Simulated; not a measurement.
# Zr2Sn: the cost of one run

Computed with an electronic-structure code (DFT PBE, scalar-relativistic, plane waves, PAW, unless a step's input says otherwise).

1 further run of the same task is left out (set aside as unsound or not needed).

### 1 The starting structure

Symmetry: R-3m, No. 166, trigonal system. Conventional cell: a = 3.084 Å, b = 3.084 Å, c = 14.484 Å, α = 90.00°, β = 90.00°, γ = 120.00°. Ti (site symmetry 3m) is surrounded by 3 C at 2.11 Å. C (site symmetry -3m) has 6 Ti at 2.11 Å as nearest neighbours.

Structure file:

```cif
data_structure
_symmetry_space_group_name_H-M 'P 1'
_symmetry_Int_Tables_number 1
_cell_length_a 5.1459
_cell_length_b 5.1459
_cell_length_c 5.1459
_cell_angle_alpha 34.868
_cell_angle_beta 34.868
_cell_angle_gamma 34.868
_cell_volume 39.76
loop_
_atom_site_label
_atom_site_type_symbol
_atom_site_fract_x
_atom_site_fract_y
_atom_site_fract_z
_atom_site_occupancy
Ti1 Ti 0.24529 0.24529 0.24529 1
Ti2 Ti 0.75471 0.75471 0.75471 1
C1 C 0.50000 0.50000 0.50000 1
```

It goes back to an entry of the Materials Project, which need not be the stable form.

It is the result of an earlier relaxation at this level (volume 13.25 Å³/atom; gap on the mesh: none (metal)).

### 2 C → Sn, Ti → Zr: the starting cell

Zr2Sn starts from the relaxed positions of Ti2C, with all lengths scaled by 1.155, a guess from tabulated radii.

### 3 Probe: one point at the start (Zr2Sn)

The input, input.yaml:

```yaml
crystal:
  lattice:
    - [1.7808307631, 1.0281631205, 5.5768033128]
    - [-1.7808307631, 1.0281631205, 5.5768033128]
    - [0.0, -2.056326241, 5.5768033128]
  atoms:
    - { symbol: Zr, position: [0.2452906731, 0.2452906731, 0.2452906731] }
    - { symbol: Zr, position: [0.7547093269, 0.7547093269, 0.7547093269] }
    - { symbol: Sn, position: [0.5, 0.5, 0.5] }
basis:
  ecutwfc: 420
kpoints:
  mp_grid: { grid: [6, 6, 6] }
hamiltonian:
  xc: pbe
scf:
  occupations: { method: gaussian, width: 0.1 }
output:
  forces: true
  stress: true
  eigenvalues: true
```

The run is started by

```console
> dft run input.yaml --threads 1 --pin off --max-ram 1331MiB --backend cpu --events-out ev --progress --plain --runs-dir out
```

Q: Estimate wall time and peak memory on 1 thread of an Arm CPU, shared host.

About 2.6 s, with a peak of 0.41 GiB.
